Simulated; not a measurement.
# InH4SNO: two torsions

A grid of calculations on H4InNOS, SMILES [NH2][In]([OH])[SH], to see where the energy is lowest and how it rises around there.

Computed with an electronic-structure code. Level: RKS SPW92 (LDA)/def2-TZVP.

### Step 1. Where the work starts

8 atoms, charge 0, spin multiplicity 1.

Atoms are counted from 1 here; the program's logs count them from 0.

Bond lengths: N1–In2 2.061 Å, N1–H5 1.029 Å, N1–H6 1.030 Å, In2–O3 2.023 Å, In2–S4 2.431 Å, O3–H7 0.977 Å, S4–H8 1.364 Å. Angles: In2–N1–H5 112.5°, In2–N1–H6 110.5°, H5–N1–H6 106.7°, N1–In2–O3 115.9°, N1–In2–S4 124.2°, O3–In2–S4 119.5°, In2–O3–H7 110.0°, In2–S4–H8 91.8°.

Coordinates:

```xyz
8
H4InNOS
N    -0.7207    1.4781   -0.5842
In    0.2481   -0.1659    0.1935
O     1.9481    0.2142    1.2214
S    -0.6624   -2.4205    0.1785
H    -1.2161    1.2656   -1.4606
H    -0.0462    2.2259   -0.7994
H     2.2753   -0.6054    1.6398
H    -1.8261   -1.9919   -0.3892
```

This geometry comes from a loose relaxation at PBE in a small basis, which is not shown.

### Step 2. Geometry optimisation

Contents of input.yaml:

```yaml
crystal:
  periodic: [false, false, false]
  atoms:
    - { symbol: "N", position_ang: [-0.720718, 1.478084, -0.584161] }
    - { symbol: In, position_ang: [0.248091, -0.165949, 0.193508] }
    - { symbol: O, position_ang: [1.948101, 0.214169, 1.221443] }
    - { symbol: S, position_ang: [-0.662434, -2.42045, 0.178485] }
    - { symbol: H, position_ang: [-1.216074, 1.265562, -1.460551] }
    - { symbol: H, position_ang: [-0.046174, 2.225946, -0.79938] }
    - { symbol: H, position_ang: [2.275276, -0.605439, 1.639849] }
    - { symbol: H, position_ang: [-1.826068, -1.991913, -0.389203] }
basis:
  gaussian: { orbitals: def2-TZVP }
hamiltonian:
  xc: lda
output:
  forces: true
relax:
  f_tol: 0.003
  max_steps: 120
```

Command:

```
$ dft run input.yaml --threads 1 --pin off --max-ram 2560MiB --backend cpu --events-out ev --progress --plain --runs-dir out
```

The log of the run, cut to the lines that bear on the results:

```text
Warning: RAYON_NUM_THREADS=1 ignored (pool sized by the plan → 1); use --threads N
[...]
Functional definition: SPW92
[...]
1131 factors; their error is unknown
[...]
mean field -19541.77346505 eV, -718.1469289507 hartree, gradient 3.9e-5 eV, S^2 0.000000; 0 other end points of the search recorded, 0 dependent functions left out
[...]
reference -19541.77351814 eV, -718.1469309018 hartree; 28, 28 occupied and 145, 145 virtual orbitals, 1131 factors
relax step   1: F+E_penalty+E_count = -19541.77346505 eV  Δ(F+E_penalty+E_count) = +0.000e0 eV  max|allowed force component| = 6.804e-1 eV/Å  Δτ_max = 0.0000 Å  (33 SCF iters, accepted)
[...]
relax step   3: F+E_penalty+E_count = -19541.84628391 eV  Δ(F+E_penalty+E_count) = -7.030e-3 eV  max|allowed force component| = 1.771e-1 eV/Å  Δτ_max = 0.0988 Å  (32 SCF iters, accepted)
[...]
relax step   5: F+E_penalty+E_count = -19541.85277493 eV  Δ(F+E_penalty+E_count) = -1.580e-3 eV  max|allowed force component| = 4.897e-2 eV/Å  Δτ_max = 0.0330 Å  (33 SCF iters, accepted)
[...]
relax step   7: F+E_penalty+E_count = -19541.85344646 eV  Δ(F+E_penalty+E_count) = -6.715e-4 eV  max|allowed force component| = 8.824e-3 eV/Å  Δτ_max = 0.0266 Å  (32 SCF iters, accepted)
[...]
relax step   9: F+E_penalty+E_count = -19541.85361194 eV  Δ(F+E_penalty+E_count) = -9.236e-5 eV  max|allowed force component| = 6.368e-3 eV/Å  Δτ_max = 0.0064 Å  (34 SCF iters, accepted)
[...]
relax step  10: F+E_penalty+E_count = -19541.85362073 eV  Δ(F+E_penalty+E_count) = -8.787e-6 eV  max|allowed force component| = 1.364e-3 eV/Å  Δτ_max = 0.0018 Å  (35 SCF iters, accepted)
1131 factors; their error is unknown
[...]
mean field -19541.85362073 eV, -718.1498746177 hartree, gradient 1.0e-5 eV, S^2 0.000000; 1 other end points of the search recorded, 0 dependent functions left out
[...]
reference -19541.85367427 eV, -718.1498765854 hartree; 28, 28 occupied and 145, 145 virtual orbitals, 1131 factors
Total energy: -19541.85367427 eV, -718.1498765854 hartree
Atom 0 at    -0.659736     1.440535    -0.590471 Å, force     0.000656    -0.000634     0.000447 eV/Å
Atom 1 at     0.213473    -0.180806     0.187520 Å, force    -0.000571     0.001364    -0.000447 eV/Å
Atom 2 at     1.887251     0.206999     1.159887 Å, force    -0.000066    -0.000798    -0.000009 eV/Å
Atom 3 at    -0.660211    -2.372512     0.252195 Å, force    -0.000304    -0.000157    -0.000139 eV/Å
Atom 4 at    -1.234103     1.285199    -1.419903 Å, force     0.000147    -0.000274     0.000093 eV/Å
Atom 5 at    -0.012181     2.212322    -0.762895 Å, force    -0.000022     0.000145     0.000047 eV/Å
Atom 6 at     2.237084    -0.581816     1.609800 Å, force    -0.000250     0.000548    -0.000243 eV/Å
Atom 7 at    -1.771577    -2.009911    -0.436143 Å, force     0.000410    -0.000196     0.000251 eV/Å
Dipole moment:    -0.156812    -0.017715    -0.336899 e Å
```

It took 40 s on 1 thread of Arm Neoverse V2, shared host; peak memory 0.33 GiB.

The steps of the relaxation:

| step | energy from step 1 (eV) | largest force component (eV/Å) |
| --- | --- | --- |
| 1 | 0.0000 | 0.6804 |
| 2 | -0.0658 | 0.2122 |
| 3 | -0.0728 | 0.1771 |
| 4 | -0.0777 | 0.0662 |
| 5 | -0.0793 | 0.0490 |
| 6 | -0.0791 | 0.0654 |
| 7 | -0.0800 | 0.0088 |
| 8 | -0.0801 | 0.0188 |
| 9 | -0.0801 | 0.0064 |
| 10 | -0.0802 | 0.0014 |

Bond lengths before and after, largest changes first:

| bond | before (Å) | after (Å) | change (Å) |
| --- | --- | --- | --- |
| In2–S4 | 2.431 | 2.360 | -0.071 |
| N1–In2 | 2.061 | 1.999 | -0.062 |
| In2–O3 | 2.023 | 1.974 | -0.048 |
| N1–H5 | 1.029 | 1.021 | -0.008 |
| N1–H6 | 1.030 | 1.022 | -0.008 |
| S4–H8 | 1.364 | 1.357 | -0.007 |
| O3–H7 | 0.977 | 0.973 | -0.004 |

### Step 3. The grid

- dihedral H5–N1–In2–O3: 12 values from −180 to 150 °, periodic
- dihedral N1–In2–O3–H7: 12 values from −180 to 150 °, periodic

Nothing else is relaxed (all other coordinates rigid). Energies count from the relaxed molecule at the same level. Points are written as (first, second).

Of the runs on the grid, 3 are shown in the steps below; the others differ only in the two coordinates.

### Step 4. Grid point (−30°, 30°)

Contents of input.yaml:

```yaml
crystal:
  periodic: [false, false, false]
  atoms:
    - { symbol: "N", position_ang: [-0.659736, 1.440535, -0.590471] }
    - { symbol: In, position_ang: [0.213473, -0.180806, 0.18752] }
    - { symbol: O, position_ang: [-0.807592, -1.846615, -0.095204] }
    - { symbol: S, position_ang: [2.363808, -0.312179, 1.151825] }
    - { symbol: H, position_ang: [-1.234103, 1.285199, -1.419903] }
    - { symbol: H, position_ang: [-0.012181, 2.212322, -0.762895] }
    - { symbol: H, position_ang: [-1.327253, -1.819011, -0.917533] }
    - { symbol: H, position_ang: [2.578662, 1.01757, 0.990499] }
basis:
  gaussian: { orbitals: def2-TZVP }
hamiltonian:
  xc: lda
output:
  forces: true
```

Command:

```
$ dft run input.yaml --threads 1 --pin off --max-ram 2560MiB --backend cpu --events-out ev --progress --plain --runs-dir out
```

The log of the run, cut to the lines that bear on the results:

```text
Warning: RAYON_NUM_THREADS=1 ignored (pool sized by the plan → 1); use --threads N
[...]
Functional definition: SPW92
[...]
1131 factors; their error is unknown
[...]
mean field -19541.72334416 eV, -718.1450870420 hartree, gradient 2.9e-5 eV, S^2 0.000000; 0 other end points of the search recorded, 0 dependent functions left out
[...]
reference -19541.72339764 eV, -718.1450890073 hartree; 28, 28 occupied and 145, 145 virtual orbitals, 1131 factors
Total energy: -19541.72339764 eV, -718.1450890073 hartree
Atom 0 at    -0.659736     1.440535    -0.590471 Å, force     0.107314     0.307564     0.063452 eV/Å
Atom 1 at     0.213473    -0.180806     0.187520 Å, force     0.225894    -0.186706    -0.299053 eV/Å
Atom 2 at    -0.807592    -1.846615    -0.095204 Å, force     0.097473    -0.210174     0.116767 eV/Å
Atom 3 at     2.363808    -0.312179     1.151825 Å, force    -0.214111    -0.022088     0.070173 eV/Å
Atom 4 at    -1.234103     1.285199    -1.419903 Å, force    -0.036550    -0.037316     0.017405 eV/Å
Atom 5 at    -0.012181     2.212322    -0.762895 Å, force    -0.095746     0.038457    -0.042317 eV/Å
Atom 6 at    -1.327253    -1.819011    -0.917533 Å, force    -0.055302     0.100299     0.067730 eV/Å
Atom 7 at     2.578662     1.017570     0.990499 Å, force    -0.028973     0.009964     0.005843 eV/Å
Dipole moment:    -0.015449     0.492048    -0.424530 e Å
```

Wall time 2.8 s (1 thread of Arm Neoverse V2, shared host); peak memory 0.19 GiB.

Energy on the map's scale: 1051 cm⁻¹.

### Step 5. Grid point (−60°, 150°)

Contents of input.yaml:

```yaml
crystal:
  periodic: [false, false, false]
  atoms:
    - { symbol: "N", position_ang: [-0.659736, 1.440535, -0.590471] }
    - { symbol: In, position_ang: [0.213473, -0.180806, 0.18752] }
    - { symbol: O, position_ang: [-1.063058, -1.572884, 0.761986] }
    - { symbol: S, position_ang: [2.524353, -0.656804, 0.253429] }
    - { symbol: H, position_ang: [-1.234103, 1.285199, -1.419903] }
    - { symbol: H, position_ang: [-0.012181, 2.212322, -0.762895] }
    - { symbol: H, position_ang: [-0.68347, -2.466021, 0.689495] }
    - { symbol: H, position_ang: [2.842455, 0.53156, -0.318432] }
basis:
  gaussian: { orbitals: def2-TZVP }
hamiltonian:
  xc: lda
output:
  forces: true
```

Command:

```
$ dft run input.yaml --threads 1 --pin off --max-ram 2560MiB --backend cpu --events-out ev --progress --plain --runs-dir out
```

The log of the run, cut to the lines that bear on the results:

```text
Warning: RAYON_NUM_THREADS=1 ignored (pool sized by the plan → 1); use --threads N
[...]
Functional definition: SPW92
[...]
1131 factors; their error is unknown
[...]
mean field -19541.72111524 eV, -718.1450051307 hartree, gradient 1.8e-5 eV, S^2 0.000000; 0 other end points of the search recorded, 0 dependent functions left out
[...]
reference -19541.72117173 eV, -718.1450072066 hartree; 28, 28 occupied and 145, 145 virtual orbitals, 1131 factors
Total energy: -19541.72117173 eV, -718.1450072066 hartree
Atom 0 at    -0.659736     1.440535    -0.590471 Å, force     0.118405     0.307963     0.195707 eV/Å
Atom 1 at     0.213473    -0.180806     0.187520 Å, force    -0.097741    -0.221997    -0.314186 eV/Å
Atom 2 at    -1.063058    -1.572884     0.761986 Å, force    -0.020553     0.008244    -0.087184 eV/Å
Atom 3 at     2.524353    -0.656804     0.253429 Å, force     0.077589     0.020612     0.160219 eV/Å
Atom 4 at    -1.234103     1.285199    -1.419903 Å, force    -0.068946    -0.067363     0.060797 eV/Å
Atom 5 at    -0.012181     2.212322    -0.762895 Å, force    -0.046675    -0.038568    -0.107920 eV/Å
Atom 6 at    -0.683470    -2.466021     0.689495 Å, force     0.053402     0.003748     0.113258 eV/Å
Atom 7 at     2.842455     0.531560    -0.318432 Å, force    -0.015481    -0.012639    -0.020690 eV/Å
Dipole moment:     0.248420     0.200059    -0.355542 e Å
```

It took 2.9 s on 1 thread of Arm Neoverse V2, shared host; peak memory 0.19 GiB.

Energy on the map's scale: 1069 cm⁻¹.

### Step 6. The run at (150°, −180°)

Contents of input.yaml:

```yaml
crystal:
  periodic: [false, false, false]
  atoms:
    - { symbol: "N", position_ang: [-0.659736, 1.440535, -0.590471] }
    - { symbol: In, position_ang: [0.213473, -0.180806, 0.18752] }
    - { symbol: O, position_ang: [1.929032, 0.19549, 1.089007] }
    - { symbol: S, position_ang: [-0.695424, -2.354488, 0.329281] }
    - { symbol: H, position_ang: [-1.234103, 1.285199, -1.419903] }
    - { symbol: H, position_ang: [-0.012181, 2.212322, -0.762895] }
    - { symbol: H, position_ang: [2.330362, -0.610915, 1.457354] }
    - { symbol: H, position_ang: [-1.825272, -1.985312, -0.324612] }
basis:
  gaussian: { orbitals: def2-TZVP }
hamiltonian:
  xc: lda
output:
  forces: true
```

Command:

```
$ dft run input.yaml --threads 1 --pin off --max-ram 2560MiB --backend cpu --events-out ev --progress --plain --runs-dir out
```

The log of the run, cut to the lines that bear on the results:

```text
Warning: RAYON_NUM_THREADS=1 ignored (pool sized by the plan → 1); use --threads N
[...]
Functional definition: SPW92
[...]
1131 factors; their error is unknown
[...]
mean field -19541.85166625 eV, -718.1498027921 hartree, gradient 2.5e-5 eV, S^2 0.000000; 0 other end points of the search recorded, 0 dependent functions left out
[...]
reference -19541.85172002 eV, -718.1498047677 hartree; 28, 28 occupied and 145, 145 virtual orbitals, 1131 factors
Total energy: -19541.85172002 eV, -718.1498047677 hartree
Atom 0 at    -0.659736     1.440535    -0.590471 Å, force    -0.006639     0.007715     0.010160 eV/Å
Atom 1 at     0.213473    -0.180806     0.187520 Å, force     0.000124    -0.004238    -0.013389 eV/Å
Atom 2 at     1.929032     0.195490     1.089007 Å, force     0.016322    -0.003867    -0.015950 eV/Å
Atom 3 at    -0.695424    -2.354488     0.329281 Å, force     0.003580     0.003209    -0.005525 eV/Å
Atom 4 at    -1.234103     1.285199    -1.419903 Å, force    -0.008930     0.000607     0.009405 eV/Å
Atom 5 at    -0.012181     2.212322    -0.762895 Å, force     0.007558    -0.009589    -0.008634 eV/Å
Atom 6 at     2.330362    -0.610915     1.457354 Å, force    -0.012586     0.005905     0.024775 eV/Å
Atom 7 at    -1.825272    -1.985312    -0.324612 Å, force     0.000571     0.000257    -0.000843 eV/Å
Dipole moment:    -0.150088    -0.023500    -0.349174 e Å
```

Wall time 2.9 s (1 thread of Arm Neoverse V2, shared host); peak memory 0.19 GiB.

Energy on the map's scale: 16 cm⁻¹.

### Step 7. All points together

144 points were computed. Energies in cm⁻¹, from the relaxed molecule at the same level:

| dihedral N1–In2–O3–H7 (°) ↓, dihedral H5–N1–In2–O3 (°) → | −180 | −150 | −120 | −90 | −60 | −30 | 0 | 30 | 60 | 90 | 120 | 150 |
| --- | --- | --- | --- | --- | --- | --- | --- | --- | --- | --- | --- | --- |
| 150 | 561 | 1498 | 2134 | 1880 | 1069 | 536 | 782 | 1571 | 2031 | 1544 | 599 | 141 |
| 120 | 1084 | 2142 | 2868 | 2588 | 1690 | 1115 | 1409 | 2300 | 2802 | 2223 | 1140 | 615 |
| 90 | 1418 | 2507 | 3332 | 3114 | 2193 | 1554 | 1808 | 2750 | 3362 | 2825 | 1666 | 1019 |
| 60 | 1230 | 2184 | 3001 | 2899 | 2094 | 1474 | 1650 | 2511 | 3170 | 2785 | 1711 | 993 |
| 30 | 795 | 1537 | 2219 | 2174 | 1544 | 1051 | 1208 | 1934 | 2512 | 2242 | 1354 | 690 |
| 0 | 628 | 1253 | 1772 | 1654 | 1087 | 724 | 968 | 1649 | 2110 | 1813 | 1038 | 506 |
| −30 | 887 | 1589 | 2068 | 1813 | 1124 | 749 | 1094 | 1884 | 2337 | 1933 | 1100 | 638 |
| −60 | 1314 | 2185 | 2774 | 2451 | 1570 | 1039 | 1385 | 2327 | 2916 | 2468 | 1490 | 971 |
| −90 | 1465 | 2436 | 3161 | 2877 | 1887 | 1193 | 1444 | 2441 | 3183 | 2810 | 1756 | 1132 |
| −120 | 1115 | 2056 | 2821 | 2622 | 1672 | 927 | 1070 | 1992 | 2764 | 2498 | 1504 | 847 |
| −150 | 579 | 1442 | 2146 | 1991 | 1153 | 476 | 583 | 1385 | 2055 | 1806 | 917 | 329 |
| −180 | 333 | 1182 | 1816 | 1629 | 854 | 277 | 436 | 1180 | 1713 | 1368 | 507 | 16 |

On the same grid, largest force on an atom (eV/Å):

```tsv
dihedral N1–In2–O3–H7 (°) ↓, dihedral H5–N1–In2–O3 (°) →	−180	−150	−120	−90	−60	−30	0	30	60	90	120	150
150	0.13	0.27	0.49	0.51	0.40	0.40	0.39	0.46	0.61	0.45	0.18	0.10
120	0.17	0.29	0.54	0.57	0.44	0.45	0.46	0.52	0.69	0.50	0.26	0.16
90	0.21	0.33	0.55	0.58	0.48	0.48	0.50	0.54	0.74	0.57	0.24	0.17
60	0.23	0.37	0.56	0.56	0.47	0.46	0.47	0.53	0.73	0.61	0.30	0.20
30	0.23	0.41	0.58	0.55	0.45	0.42	0.43	0.51	0.69	0.60	0.33	0.22
0	0.24	0.41	0.59	0.57	0.43	0.39	0.39	0.51	0.67	0.57	0.33	0.22
−30	0.25	0.39	0.59	0.60	0.45	0.34	0.35	0.54	0.69	0.57	0.31	0.22
−60	0.24	0.35	0.56	0.58	0.44	0.33	0.32	0.54	0.73	0.60	0.33	0.23
−90	0.16	0.32	0.50	0.51	0.39	0.31	0.29	0.50	0.73	0.61	0.29	0.20
−120	0.19	0.29	0.46	0.44	0.33	0.28	0.31	0.43	0.67	0.59	0.28	0.16
−150	0.19	0.25	0.42	0.41	0.31	0.32	0.32	0.39	0.59	0.52	0.25	0.13
−180	0.11	0.25	0.44	0.44	0.36	0.36	0.35	0.40	0.56	0.46	0.19	0.03
```

The dipole moment (D) at each point:

| dihedral N1–In2–O3–H7 (°) ↓, dihedral H5–N1–In2–O3 (°) → | −180 | −150 | −120 | −90 | −60 | −30 | 0 | 30 | 60 | 90 | 120 | 150 |
| --- | --- | --- | --- | --- | --- | --- | --- | --- | --- | --- | --- | --- |
| 150 | 1.93 | 2.15 | 2.28 | 2.34 | 2.29 | 2.09 | 1.75 | 1.32 | 0.95 | 0.93 | 1.24 | 1.61 |
| 120 | 2.05 | 2.28 | 2.47 | 2.62 | 2.66 | 2.53 | 2.25 | 1.85 | 1.47 | 1.34 | 1.50 | 1.77 |
| 90 | 2.36 | 2.55 | 2.71 | 2.88 | 2.97 | 2.90 | 2.67 | 2.31 | 1.96 | 1.86 | 1.96 | 2.15 |
| 60 | 2.69 | 2.80 | 2.90 | 3.04 | 3.13 | 3.09 | 2.91 | 2.62 | 2.34 | 2.28 | 2.40 | 2.56 |
| 30 | 2.99 | 3.02 | 3.03 | 3.10 | 3.16 | 3.12 | 2.99 | 2.77 | 2.59 | 2.60 | 2.76 | 2.90 |
| 0 | 3.23 | 3.20 | 3.11 | 3.08 | 3.08 | 3.02 | 2.91 | 2.77 | 2.70 | 2.81 | 3.02 | 3.17 |
| −30 | 3.37 | 3.29 | 3.13 | 3.00 | 2.91 | 2.81 | 2.70 | 2.62 | 2.64 | 2.86 | 3.14 | 3.32 |
| −60 | 3.38 | 3.28 | 3.06 | 2.86 | 2.68 | 2.52 | 2.39 | 2.33 | 2.43 | 2.74 | 3.09 | 3.31 |
| −90 | 3.22 | 3.14 | 2.91 | 2.66 | 2.40 | 2.16 | 1.98 | 1.93 | 2.08 | 2.45 | 2.86 | 3.13 |
| −120 | 2.90 | 2.86 | 2.66 | 2.41 | 2.11 | 1.79 | 1.53 | 1.43 | 1.60 | 2.00 | 2.44 | 2.76 |
| −150 | 2.48 | 2.51 | 2.40 | 2.21 | 1.94 | 1.59 | 1.22 | 0.97 | 1.06 | 1.46 | 1.92 | 2.28 |
| −180 | 2.10 | 2.24 | 2.25 | 2.19 | 2.02 | 1.72 | 1.32 | 0.90 | 0.71 | 0.99 | 1.43 | 1.83 |

Energy (cm⁻¹) at eleven even steps along the easiest path on the interpolated surface, from its minimum near (150°, −180°): 3, 56, 290, 541, 860, 1015, 1029, 920, 702, 547, 472.

### Step 8. What came out

```
                       quantity                                                                    value
                   lowest point                                                   (150°, −180°), 16 cm⁻¹
         highest computed point                                   (60°, 90°), 3346 cm⁻¹ above the lowest
largest force on an atom (eV/Å)    0.03 at (150°, −180°) to 0.74 at (60°, 90°); 0.03 at the lowest point
              dipole moment (D)  0.71 at (60°, −180°) to 3.38 at (−180°, −60°); 1.83 at the lowest point
        time for the whole task                                         8.1 min on 1 thread, shared host
```

In words: The lowest computed point is at (150°, −180°), 16 cm⁻¹ from the relaxed molecule at the same level. There are further wells near (−30°, −180°) (262 cm⁻¹ above the lowest at that grid point); (150°, 0°) (491 cm⁻¹ above the lowest at that grid point); (−30°, 0°) (708 cm⁻¹ above the lowest at that grid point). The highest computed point, (60°, 90°), lies 3346 cm⁻¹ above the lowest. On the interpolated surface the easiest way out of the lowest well to the well at (150°, 0°) passes a barrier of about 1000 cm⁻¹. Round the minimum the valley is somewhat tilted: raising dihedral H5–N1–In2–O3 shifts the best value of dihedral N1–In2–O3–H7 upwards (coupling k₁₂/√(k₁₁k₂₂) about −0.2).
